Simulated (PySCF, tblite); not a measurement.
**C₃H₁₀ClGeN: geometry, infrared bands and NMR shifts**

What infrared bands and NMR shifts should C₃H₁₀ClGeN (`C[N](C)[Ge@@H]([CH3])[Cl]`) show?

Computed with tblite 0.8.0 and PySCF 2.14.0, with density-fitted response routines of our own, on a single molecule in the gas phase. Atoms are numbered from 0 throughout.

### Step 1. Starting geometry

16 atoms, charge 0, multiplicity 1; geometry from: force field or distance geometry start.

Bonds of the start (Å): C0–N1 1.42, N1–C2 1.47, N1–Ge3 1.85, Ge3–C4 1.92, Ge3–Cl5 2.15, C0–H6 1.10, C0–H7 1.10, C0–H8 1.12, C2–H9 1.12, C2–H10 1.11, C2–H11 1.11, Ge3–H12 1.58, C4–H13 1.10, C4–H14 1.10, C4–H15 1.12.

### Step 2. Geometry optimisation with GFN2-xTB

Job settings and geometry (Å):

```
{"job": {"kind": "relax", "xc": "GFN2-xTB", "basis": "xTB"}, "charge": 0, "multiplicity": 1}
C     -1.340100     0.188500    -1.100000
N     -0.635000    -0.564000    -0.124300
C     -1.492600    -0.774300     1.044800
Ge     0.886700     0.272900     0.525600
C      2.425500     0.107200    -0.614300
Cl     0.523500     2.351000     0.929900
H     -1.174200     1.276700    -1.060500
H     -1.105800    -0.201700    -2.097700
H     -2.439300     0.031800    -0.931800
H     -2.272900    -1.507900     0.707500
H     -1.940700     0.176400     1.391800
H     -0.844000    -1.222300     1.827200
H      1.198100    -0.399300     1.920700
H      3.024200    -0.787000    -0.367000
H      2.106000     0.064500    -1.669400
H      3.073100     0.996400    -0.394100
```

Started as:

```
$ OMP_NUM_THREADS=1 python probes_run.py task.json out
```

This one command runs all jobs of the session in turn.

**Question.** This job is followed by: GFN2-xTB harmonic vibrations, gas phase; GIAO PBE0/pcSseg-1 NMR shielding, non-relativistic, gas phase. What will the session give for the following? strongest single infrared mode (GFN2-xTB); zero-point energy (GFN2-xTB); ¹³C shifts against TMS (PBE0/pcSseg-1, means over atoms taken as alike); ¹H shifts against TMS (PBE0/pcSseg-1, means over atoms taken as alike); ¹⁵N shifts against NH3 (PBE0/pcSseg-1); ⁷³Ge shifts against GeMe4 (PBE0/pcSseg-1); ³⁵Cl shifts against HCl (PBE0/pcSseg-1).

The runs gave:

| quantity | value |
| --- | --- |
| strongest single infrared mode (GFN2-xTB) | 1860 cm⁻¹, 336 km/mol |
| zero-point energy (GFN2-xTB) | 77.7 kcal/mol |
| ¹³C shifts against TMS (PBE0/pcSseg-1, means over atoms taken as alike) | 42.6, 4.8 ppm |
| ¹H shifts against TMS (PBE0/pcSseg-1, means over atoms taken as alike) | 5.55, 2.72, 0.75 ppm |
| ¹⁵N shifts against NH3 (PBE0/pcSseg-1) | 53.6 ppm |
| ⁷³Ge shifts against GeMe4 (PBE0/pcSseg-1) | 68 ppm |
| ³⁵Cl shifts against HCl (PBE0/pcSseg-1) | -3 ppm |

**Reading.** Over 135 steps the energy fell by 0.566 eV; of the close pairs, Ge3–H12 changed most, 1.580 to 1.518 Å. All 42 modes are real, so the xTB geometry is a minimum. The strongest single mode, at 1860 cm⁻¹, moves mainly H12. GFN2-xTB is a fitted tight-binding method: band positions and strengths are rough. Its intensities can rank the bands wrongly. C0, C2 (mean) (methyl carbon bonded to N) lies farthest downfield among carbon, at 42.6 ppm; pulled downfield by the heteroatom. At PBE0/pcSseg-1: Shielding is most anisotropic at Ge3 (span 189 ppm, paramagnetic term -1495 ppm). Spin-orbit coupling is left out, which matters for shieldings and couplings at and beside the heavy atoms.

Wall times with 16 atoms in the input: PBE0/pcSseg-1 NMR shielding in PySCF, 52 s, on one thread of Arm Neoverse V1. Each time covers all that its run computed. The hosts were shared, so the times are rough.
